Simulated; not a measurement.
# SbC: a trial structure relaxed

Where does this trial cell of SbC go when cell and atoms are let free?

Method: DFT PBE, scalar-relativistic, plane waves, PAW.

### Step 1. Starting point

The structure is hexagonal, space group P6/mmm (No. 191). The conventional cell has a = 4.099 Å, b = 4.099 Å, c = 3.434 Å, α = 90.00°, β = 90.00°, γ = 120.00°. Sb (site symmetry 6/mmm) has 2 C at 1.72 Å in its first shell of neighbours. C (site symmetry 6/mmm) has 2 Sb at 1.72 Å in its first shell of neighbours.

Coordinates:

```cif
data_structure
_symmetry_space_group_name_H-M 'P6/mmm'
_symmetry_Int_Tables_number 191
_cell_length_a 4.0990
_cell_length_b 4.0990
_cell_length_c 3.4345
_cell_angle_alpha 90.000
_cell_angle_beta 90.000
_cell_angle_gamma 120.000
_cell_volume 49.97
loop_
_atom_site_label
_atom_site_type_symbol
_atom_site_symmetry_multiplicity
_atom_site_Wyckoff_symbol
_atom_site_fract_x
_atom_site_fract_y
_atom_site_fract_z
_atom_site_occupancy
Sb1 Sb 1 b 0.00000 0.00000 0.50000 1
C1 C 1 a 0.00000 0.00000 0.00000 1
```

The cell is invented: random cell by space group and Wyckoff sites (P6/mmm, No. 191). Its size is a rough estimate.

### Step 2. Probe: one point on a coarse mesh

input.yaml

```yaml
crystal:
  lattice:
    - [4.09898441, 0.0, 0.0]
    - [-2.04949221, 3.54982463, 0.0]
    - [0.0, 0.0, 3.43447381]
  atoms:
    - { symbol: Sb, position: [0.0, 0.0, 0.5] }
    - { symbol: C, position: [0.0, 0.0, 0.0] }
basis:
  ecutwfc: 420
kpoints:
  mp_grid: { grid: [6, 6, 6] }
hamiltonian:
  xc: pbe
scf:
  occupations: { method: gaussian, width: 0.1 }
  lower_state_search: "off"
output:
  forces: true
  stress: true
  eigenvalues: true
```

Started as:

```console
$ dft run input.yaml --threads 1 --pin off --max-ram 2560MiB --backend cpu --events-out ev --progress --plain --runs-dir out
```

The program printed, cut to the lines that bear on the results:

```text
[...]
SCF converged after 7 iterations
Free energy (F): -6728.157603 eV
[...]
E sigma→0 (E₀):  -6728.152845 eV
Entropy (-TS):   -0.009516 eV (-4.758 meV/atom)
Fermi energy:    6.490646 eV
[...]
--- Forces (eV/Å), atoms counted from 1 ---
  atom   1  Sb    -0.00000000     0.00000000     0.00000000
  atom   2  C      0.00000000     0.00000000     0.00000000
[...]
--- Stress (GPa, compression-positive) ---
       -1.786890       0.000000       0.000000
        0.000000      -1.786890       0.000000
        0.000000       0.000000      97.943231
  P = ⅓ Tr σ = 31.4565 GPa (314.565 kbar)
--- Band table (eV; the first three rows and the last of 28) ---
  k-point 0: bands = ["-24.5177", "-23.7618", "-23.7618", "-23.7141", "-23.7141", "-8.5200", "-0.6340", "2.4196", "2.4196", "5.1158", "10.6638", "12.2693", "12.2693", "13.2457"]
[...]
```

Wall time 2.4 s (1 thread of Arm Neoverse N1, shared host); peak memory 0.29 GiB.

The probe gives pressure 31.5 GPa, largest force 0.00 eV/Å, gap on this mesh none (metal). A guess like this is first relaxed loosely on the coarse mesh.

### Step 3. Coarse relaxation

input.yaml: that of step 2 with these lines changed.

```diff
@@ -21 +21,6 @@
   eigenvalues: true
+relax:
+  adjacent_minimum: "off"
+  f_tol: 0.04
+  max_steps: 70
+  cell: { stress_tol: 0.4 }
```

Started as:

```console
$ dft run input.yaml --threads 1 --pin off --max-ram 2560MiB --backend cpu --events-out ev --progress --plain --runs-dir out
```

The program printed:

```text
Warning: RAYON_NUM_THREADS=1 ignored (pool sized by the plan → 1); use --threads N
Engine: dft, aarch64-unknown-linux-gnu
Pseudopotentials: kind: paw
Pseudopotential: Sb, paw, valence charge 15, recommended cutoff 420 eV (normal), Sb.paw
Pseudopotential: C, paw, valence charge 4, recommended cutoff 420 eV (normal), C.paw
Functional definition: PBE
  parameter kappa = 0.804
  parameter beta = 0.06672455060314922
  exchange = pbe_x(kappa = kappa, mu = beta*pi^2/3)
  correlation = pbe_c(beta = beta)
Crystal: 2 atoms, lattice volume = 49.974 Å³
Basis set: ecut = 420 eV, 947 PW (Γ), exchange–correlation on 60×60×48 points (8 copies of the dense FFT grid, shifted against one another)
Bands: 14, of which v1, the nominal top of the filled ones, is band 10 counted from 1 (9 counted from 0)
Symmetry: 24 space group operations
Space group: P6/mmm (ITA 191), of the structure as read, at distance tolerance 3.7e-5 Å
k-points: 28 of 216
Non-local potential: Sb, projectors of the file, l = 0: 2, l = 1: 2, l = 2: 2, l = 3: 2
Non-local potential: C, projectors of the file, l = 0: 2, l = 1: 2, l = 2: 1
PAW form: soft (Blöchl's): semilocal exchange-correlation on the pseudo side does not see the compensation charge
PAW one-centre angular grid: Sb, 590 points (default); XC on 64 Gauss nodes
PAW one-centre angular grid: C, 110 points (default); XC on 64 Gauss nodes
Initial density: superposition of atomic densities (neutral atoms: chi_scale 0, normalization atom), corrected by the library's trained network
Initial wavefunctions: pseudopotential atomic-orbital guess
Functional: x = pbe(κ = 0.804, μ = 0.2195149727645171), c = pbe(β = 0.06672455060314922)
SCF iter   1: F=—  HF=-6728.249215 eV  |F-HF|=—  |Δ(HF+E_count)|=         —  Δρ=2.68e-2  dr2=4.59e-1  ethr=1.77e-3  ⟨swp⟩=5.9  Hψ=2488  notcnv=0
preconditioner: auto → LDOS  [metal: Δε(μ)=0.063 eV  Ē_g=11.239 eV  σ=0.100 eV  W_gap=0.33  n_scr=8 (ndim 8)  ℏωp=15.8 eV  f_vac=0.102  D(μ)=1.76/eV (n_scr^D=8)  β→1.0]
SCF iter   2: F=—  HF=-6728.166963 eV  |F-HF|=—  |Δ(HF+E_count)|=   8.23e-2  Δρ=8.13e-3  dr2=5.57e-2  ethr=1.77e-3  ⟨swp⟩=2.0  Hψ=724  notcnv=0  defer=8
SCF iter   3: F=—  HF=-6728.157718 eV  |F-HF|=—  |Δ(HF+E_count)|=   9.24e-3  Δρ=1.33e-3  dr2=7.97e-4  ethr=2.93e-4  ⟨swp⟩=2.1  Hψ=592  notcnv=0  defer=8
SCF iter   4: F=—  HF=-6728.157548 eV  |F-HF|=—  |Δ(HF+E_count)|=   1.71e-4  Δρ=4.84e-4  dr2=9.34e-5  ethr=4.20e-6  ⟨swp⟩=2.0  Hψ=651  notcnv=0  defer=8
SCF iter   5: F=—  HF=-6728.157597 eV  |F-HF|=—  |Δ(HF+E_count)|=   4.89e-5  Δρ=1.24e-4  dr2=1.24e-5  ethr=4.92e-7  ⟨swp⟩=2.0  Hψ=646  notcnv=0  defer=8
SCF iter   6: F=—  HF=-6728.157602 eV  |F-HF|=—  |Δ(HF+E_count)|=   5.45e-6  Δρ=3.66e-5  dr2=7.00e-7  ethr=6.50e-8  ⟨swp⟩=2.2  Hψ=522  notcnv=0  defer=8
SCF iter   7: F=-6728.157603 eV  HF=-6728.157603 eV  |F-HF|=1.15e-8  |Δ(HF+E_count)|=   5.36e-7  Δρ=5.35e-6  dr2=1.74e-8  ethr=5.26e-10  ⟨swp⟩=8.6  Hψ=2055  notcnv=0
SCF 1 converged in 7 iterations: F = -6728.157603 eV  dr2 = 1.74e-8
relax step   1: F+E_penalty+E_count = -6728.15760255 eV  Δ(F+E_penalty+E_count) = +0.000e0 eV  max|allowed force component| = 8.565e-30 eV/Å  Δτ_max = 0.0000 Å  P = +31.456 GPa  Ω = 49.974 Å³  (7 SCF iters, dr2 threshold 1.00e-7 eV, accepted)
Crystal: 2 atoms, lattice volume = 52.204 Å³
Basis set: ecut = 420 eV, 1009 PW (Γ), exchange–correlation on 60×60×48 points (8 copies of the dense FFT grid, shifted against one another)
Initial density: handed on by an earlier stage of this run
Initial wavefunctions: those handed on with the density
iter 1 solved again at ethr=2.54e-3 eV; its pass at ethr=3.10e-3 eV (dr2=4.83e-1 eV) is discarded
SCF iter   1: F=—  HF=-6729.446633 eV  |F-HF|=—  |Δ(HF+E_count)|=         —  Δρ=2.42e-2  dr2=4.88e-1  ethr=2.54e-3  ⟨swp⟩=1.0  Hψ=2896  notcnv=0
preconditioner: auto → LDOS  [metal: Δε(μ)=0.152 eV  Ē_g=10.695 eV  σ=0.100 eV  W_gap=0.49  n_scr=8 (ndim 8)  ℏωp=15.4 eV  f_vac=0.070  D(μ)=2.10/eV (n_scr^D=20)  β→1.0]
SCF iter   2: F=—  HF=-6729.354107 eV  |F-HF|=—  |Δ(HF+E_count)|=   9.25e-2  Δρ=7.65e-3  dr2=5.16e-2  ethr=2.54e-3  ⟨swp⟩=2.0  Hψ=504  notcnv=0
SCF iter   3: F=—  HF=-6729.346129 eV  |F-HF|=—  |Δ(HF+E_count)|=   7.98e-3  Δρ=1.51e-3  dr2=2.07e-3  ethr=2.71e-4  ⟨swp⟩=2.1  Hψ=630  notcnv=0
SCF iter   4: F=—  HF=-6729.345864 eV  |F-HF|=—  |Δ(HF+E_count)|=   2.65e-4  Δρ=4.03e-4  dr2=6.80e-5  ethr=1.09e-5  ⟨swp⟩=2.4  Hψ=575  notcnv=0
SCF iter   5: F=—  HF=-6729.345892 eV  |F-HF|=—  |Δ(HF+E_count)|=   2.78e-5  Δρ=9.81e-5  dr2=5.96e-6  ethr=3.58e-7  ⟨swp⟩=2.0  Hψ=657  notcnv=0
SCF iter   6: F=—  HF=-6729.345894 eV  |F-HF|=—  |Δ(HF+E_count)|=   2.16e-6  Δρ=1.82e-5  dr2=2.02e-7  ethr=3.14e-8  ⟨swp⟩=2.0  Hψ=650  notcnv=0
SCF iter   7: F=-6729.345894 eV  HF=-6729.345894 eV  |F-HF|=2.10e-9  |Δ(HF+E_count)|=   2.10e-7  Δρ=2.04e-6  dr2=1.57e-9  ethr=1.05e-9  ⟨swp⟩=6.8  Hψ=1806  notcnv=0
SCF 2 converged in 7 iterations: F = -6729.345894 eV  dr2 = 1.57e-9
relax step   2: F+E_penalty+E_count = -6729.34589449 eV  Δ(F+E_penalty+E_count) = -1.188e0 eV  max|allowed force component| = 1.233e-32 eV/Å  Δτ_max = 0.0000 Å  P = +18.814 GPa  Ω = 52.204 Å³  energy of the carried Pulay correction = -2.558e-3 eV  (7 SCF iters, dr2 threshold 2.00e-7 eV, accepted)
Crystal: 2 atoms, lattice volume = 54.780 Å³
Basis set: ecut = 420 eV, 1081 PW (Γ), exchange–correlation on 60×60×48 points (8 copies of the dense FFT grid, shifted against one another)
iter 1 solved again at ethr=2.51e-3 eV; its pass at ethr=3.10e-3 eV (dr2=4.77e-1 eV) is discarded
SCF iter   1: F=—  HF=-6730.041706 eV  |F-HF|=—  |Δ(HF+E_count)|=         —  Δρ=2.24e-2  dr2=4.82e-1  ethr=2.51e-3  ⟨swp⟩=1.0  Hψ=2857  notcnv=0
preconditioner: auto → LDOS  [metal: Δε(μ)=0.049 eV  Ē_g=10.177 eV  σ=0.100 eV  W_gap=0.26  n_scr=8 (ndim 8)  ℏωp=15.1 eV  f_vac=0.070  D(μ)=1.46/eV (n_scr^D=8)  β→1.0]
SCF iter   2: F=—  HF=-6729.948385 eV  |F-HF|=—  |Δ(HF+E_count)|=   9.33e-2  Δρ=5.91e-3  dr2=1.39e-2  ethr=2.51e-3  ⟨swp⟩=2.2  Hψ=548  notcnv=0
SCF iter   3: F=—  HF=-6729.948633 eV  |F-HF|=—  |Δ(HF+E_count)|=   2.48e-4  Δρ=1.74e-3  dr2=1.14e-3  ethr=7.33e-5  ⟨swp⟩=2.0  Hψ=868  notcnv=0
SCF iter   4: F=—  HF=-6729.948084 eV  |F-HF|=—  |Δ(HF+E_count)|=   5.49e-4  Δρ=4.66e-4  dr2=8.56e-5  ethr=6.01e-6  ⟨swp⟩=2.0  Hψ=655  notcnv=0
SCF iter   5: F=—  HF=-6729.948078 eV  |F-HF|=—  |Δ(HF+E_count)|=   5.90e-6  Δρ=6.47e-5  dr2=1.39e-6  ethr=4.50e-7  ⟨swp⟩=2.0  Hψ=651  notcnv=0
SCF iter   6: F=-6729.948079 eV  HF=-6729.948079 eV  |F-HF|=1.71e-8  |Δ(HF+E_count)|=   1.00e-6  Δρ=6.40e-6  dr2=1.37e-8  ethr=1.05e-9  ⟨swp⟩=7.4  Hψ=2109  notcnv=0
SCF 3 converged in 6 iterations: F = -6729.948079 eV  dr2 = 1.37e-8
relax step   3: F+E_penalty+E_count = -6729.94807943 eV  Δ(F+E_penalty+E_count) = -6.022e-1 eV  max|allowed force component| = 2.825e-33 eV/Å  Δτ_max = 0.0000 Å  P = +8.663 GPa  Ω = 54.780 Å³  energy of the carried Pulay correction = -5.374e-3 eV  (6 SCF iters, dr2 threshold 2.00e-7 eV, accepted)
[... 12 lines left out ...]
relax step   4: F+E_penalty+E_count = -6730.20104845 eV  Δ(F+E_penalty+E_count) = -2.530e-1 eV  max|allowed force component| = 2.478e-32 eV/Å  Δτ_max = 0.0000 Å  P = +5.231 GPa  Ω = 57.771 Å³  energy of the carried Pulay correction = -8.460e-3 eV  (7 SCF iters, dr2 threshold 2.00e-7 eV, accepted)
[... 11 lines left out ...]
relax step   5: F+E_penalty+E_count = -6730.37851458 eV  Δ(F+E_penalty+E_count) = -1.775e-1 eV  max|allowed force component| = 3.492e-32 eV/Å  Δτ_max = 0.0000 Å  P = +0.396 GPa  Ω = 60.387 Å³  energy of the carried Pulay correction = -1.105e-2 eV  (7 SCF iters, dr2 threshold 2.00e-7 eV, accepted)
[... 11 lines left out ...]
relax step   6: F+E_penalty+E_count = -6730.38690367 eV  Δ(F+E_penalty+E_count) = -8.389e-3 eV  max|allowed force component| = 8.217e-33 eV/Å  Δτ_max = 0.0000 Å  P = -0.419 GPa  Ω = 58.767 Å³  energy of the carried Pulay correction = -9.511e-3 eV  (6 SCF iters, dr2 threshold 2.00e-7 eV, accepted)
[... 9 lines left out ...]
relax step   7: F+E_penalty+E_count = -6730.38897179 eV  Δ(F+E_penalty+E_count) = -2.068e-3 eV  max|allowed force component| = 5.906e-33 eV/Å  Δτ_max = 0.0000 Å  P = -0.046 GPa  Ω = 57.642 Å³  energy of the carried Pulay correction = -8.408e-3 eV  (5 SCF iters, dr2 threshold 2.00e-7 eV, accepted)
[... 12 lines left out ...]
relax step   8: F+E_penalty+E_count = -6730.41858382 eV  Δ(F+E_penalty+E_count) = -2.961e-2 eV  max|allowed force component| = 1.541e-33 eV/Å  Δτ_max = 0.0000 Å  P = +0.571 GPa  Ω = 57.642 Å³  stress off target by 1.51e0 GPa  SCF on the basis re-selected at this cell (its energy is not comparable with the rows above)  (7 SCF iters)
[... 12 lines left out ...]
relax step   9: F+E_penalty+E_count = -6730.41928630 eV  Δ(F+E_penalty+E_count) = -7.025e-4 eV  max|allowed force component| = 3.801e-32 eV/Å  Δτ_max = 0.0000 Å  P = +0.065 GPa  Ω = 58.312 Å³  energy of the carried Pulay correction = -4.332e-4 eV  (6 SCF iters, dr2 threshold 2.00e-7 eV, accepted)
Basis set: ecut = 420 eV, 1153 PW (Γ), exchange–correlation on 60×60×60 points (8 copies of the dense FFT grid, shifted against one another)
iter 1 solved again at ethr=3.68e-7 eV; its pass at ethr=3.10e-3 eV (dr2=6.99e-5 eV) is discarded
SCF iter   1: F=—  HF=-6730.419696 eV  |F-HF|=—  |Δ(HF+E_count)|=         —  Δρ=2.64e-5  dr2=1.64e-7  ethr=3.68e-7  ⟨swp⟩=2.9  Hψ=3363  notcnv=0
preconditioner: auto → LDOS  [metal: Δε(μ)=0.090 eV  Ē_g=9.501 eV  σ=0.100 eV  W_gap=0.47  n_scr=8 (ndim 8)  ℏωp=14.6 eV  f_vac=0.045  D(μ)=0.85/eV (n_scr^D=2)  β→1.0]
SCF iter   2: F=—  HF=-6730.419706 eV  |F-HF|=—  |Δ(HF+E_count)|=   9.49e-6  Δρ=1.51e-5  dr2=2.75e-7  ethr=8.65e-10  ⟨swp⟩=2.2  Hψ=664  notcnv=0
SCF iter   3: F=—  HF=-6730.419706 eV  |F-HF|=—  |Δ(HF+E_count)|=   5.00e-8  Δρ=3.60e-6  dr2=1.71e-8  ethr=8.65e-10  ⟨swp⟩=2.4  Hψ=570  notcnv=0
SCF iter   4: F=-6730.419706 eV  HF=-6730.419706 eV  |F-HF|=2.95e-10  |Δ(HF+E_count)|=   2.66e-9  Δρ=6.12e-7  dr2=2.78e-10  ethr=6.74e-12  ⟨swp⟩=5.2  Hψ=1846  notcnv=0
SCF 10 converged in 4 iterations: F = -6730.419706 eV  dr2 = 2.78e-10
relax step  10: F+E_penalty+E_count = -6730.41970550 eV  Δ(F+E_penalty+E_count) = -4.192e-4 eV  max|allowed force component| = 4.109e-32 eV/Å  Δτ_max = 0.0000 Å  P = +0.064 GPa  Ω = 58.312 Å³  stress off target by 1.50e-1 GPa  SCF on the basis re-selected at this cell (its energy is not comparable with the rows above)  (4 SCF iters)
basis re-selected at this cell: Δ(F+E_penalty+E_count) = -4.192e-4 eV, ΔP = -0.001 GPa vs the last step (what re-selecting the basis moved, of the pressure what is left beyond the Pulay correction that the steps carried, after the strain that the cell walked since its last selection, with what the two solves' SCF thresholds leave and, on support functions, any second-order correction that the steps lacked; it is no measure of the basis error at this ecutwfc). The dense FFT grid was sized anew with the basis: this SCF ran on 30×30×30 points, the steps before it on 27×27×30, so part of this shift can come from that change (see relax.cell in the input reference). This SCF's stress stands 1.50e-1 GPa from its target on what of the cell is left free (relax.cell.stress_tol is 4.00e-1 GPa) and its largest allowed force component is 4.11e-32 eV/Å (relax.f_tol is 4.00e-2 eV/Å): within both
SCF converged after 4 iterations
Free energy (F): -6730.419706 eV
Harris-Foulkes:  -6730.419706 eV  (|F-HF|=2.95e-10)
Internal energy: -6730.415460 eV  (E = F + TS)
E sigma→0 (E₀):  -6730.417583 eV
Entropy (-TS):   -0.004246 eV (-2.123 meV/atom)
Fermi energy:    3.987890 eV
--- Per-component energies (eV) ---
  E_band       = -257.098651
  E_kinetic    = 285.739379
  E_local      = -2137.052595  (includes V_loc(G=0)·N_el)
  E_nonlocal   = 391.485059
  E_hartree    = 926.822072
  E_xc         = -182.477459
  E_vxc        = -150.261681  (∫ρ·V_xc dr)
  E_paw        = -4674.049573  (= ΣΔE_a)
  E_vpaw       = -500.653795  (= ΣTr[D̂ρ^β])
  E_aug_tail   = 0.000002  (compensation charges beyond the density's cutoff)
  E_ewald      = -1340.882345
  E_smearing   = -0.004246  (= −TS)
  E_closure    = -0.000000  (closes the sum)
  Σ components = -6730.419706   (vs F -6730.419706, Δ=0.00e0)
--- Forces (eV/Å), atoms counted from 1 ---
  atom   1  Sb    -0.00000000     0.00000000     0.00000000
  atom   2  C      0.00000000    -0.00000000     0.00000000
  max |Σ_I F_I| component: 4.93e-32 eV/Å
--- Stress (GPa, compression-positive) ---
        0.021333       0.000000       0.000000
        0.000000       0.021333       0.000000
        0.000000       0.000000       0.149626
  P = ⅓ Tr σ = 0.0641 GPa (0.641 kbar)
--- Band table (eV; the first three rows and the last of 28) ---
  k-point 0: bands = ["-24.8871", "-24.8277", "-24.8277", "-24.7542", "-24.7542", "-8.1390", "-0.8684", "0.3733", "2.9703", "2.9703", "8.9590", "8.9590", "9.0143", "12.5351"]
  k-point 1: bands = ["-24.8845", "-24.8277", "-24.8277", "-24.7553", "-24.7553", "-7.9297", "-2.7173", "2.4842", "3.2093", "3.2093", "8.3076", "8.3076", "9.3145", "11.9983"]
  k-point 2: bands = ["-24.8792", "-24.8276", "-24.8276", "-24.7576", "-24.7576", "-7.2981", "-4.6672", "3.8681", "3.8681", "4.9655", "6.9821", "6.9821", "9.8104", "11.2198"]
  k-point 27: bands = ["-24.8721", "-24.8229", "-24.8229", "-24.7609", "-24.7609", "-6.1005", "-5.2601", "3.0502", "3.0502", "3.4489", "3.4489", "7.8656", "12.3345", "13.0263"]
--- Relaxed structure (8 steps of the walk, 8 accepted, 2 SCFs on fresh bases) ---
  F+E_penalty+E_count = -6730.41970550 eV   max|allowed force component| = 4.109e-32 eV/Å   (the final SCF, on the basis selected at the relaxed cell)
  cell:  # Å, volume = 58.3118 Å³
    - [4.043232198200051, 2.8474874289658555e-9, -8.572923568193025e-34]
    - [-2.021616101566022, 3.501541795616699, 1.6012712217005144e-33]
    - [1.1971860406013311e-34, 1.014802229728471e-33, 4.118778267449162]
  atoms:
    - { symbol: Sb, position: [-5.132483559470929e-36, 4.173297582573316e-45, 0.49999999999999994] }
    - { symbol: C, position: [5.132483559470935e-36, -4.1732870045486584e-45, -2.5737787947340145e-85] }
```

Run time: 26 s. Hardware: 1 thread of Arm Neoverse N1, shared host; peak memory 0.32 GiB.

Step by step:

| step | E - E(step 1) (eV/cell) | largest force component (eV/Å) | pressure (GPa) | volume (Å³) |
| --- | --- | --- | --- | --- |
| 1 | 0.0000 | 0.0000 | 31.46 | 49.97 |
| 2 | -1.1883 | 0.0000 | 18.81 | 52.20 |
| 3 | -1.7905 | 0.0000 | 8.66 | 54.78 |
| 4 | -2.0434 | 0.0000 | 5.23 | 57.77 |
| 5 | -2.2209 | 0.0000 | 0.40 | 60.39 |
| 6 | -2.2293 | 0.0000 | -0.42 | 58.77 |
| 7 | -2.2314 | 0.0000 | -0.05 | 57.64 |
| 8 | -2.2610 | 0.0000 | 0.57 | 57.64 |
| 9 | -2.2617 | 0.0000 | 0.06 | 58.31 |
| 10 | -2.2621 | 0.0000 | 0.06 | 58.31 |

Step 1 is the start. Steps 8, 10 each repeat the geometry before them on a plane-wave basis chosen anew, so the energy can jump there without any move.

|  | before | after | change |
| --- | --- | --- | --- |
| a (Å) | 4.099 | 4.043 | -1.4 % |
| b (Å) | 4.099 | 4.043 | -1.4 % |
| c (Å) | 3.434 | 4.119 | +19.9 % |
| volume (Å³/atom) | 24.99 | 29.16 | +16.7 % |
| shortest distance (Å) | 1.717 | 2.059 | +19.9 % |
| space group (0.01 Å) | P6/mmm | P6/mmm | same |


Forces and stress were held to the start's 24 operations: a distortion of lower symmetry was not tested.

(Continued in part 2 of 2.)
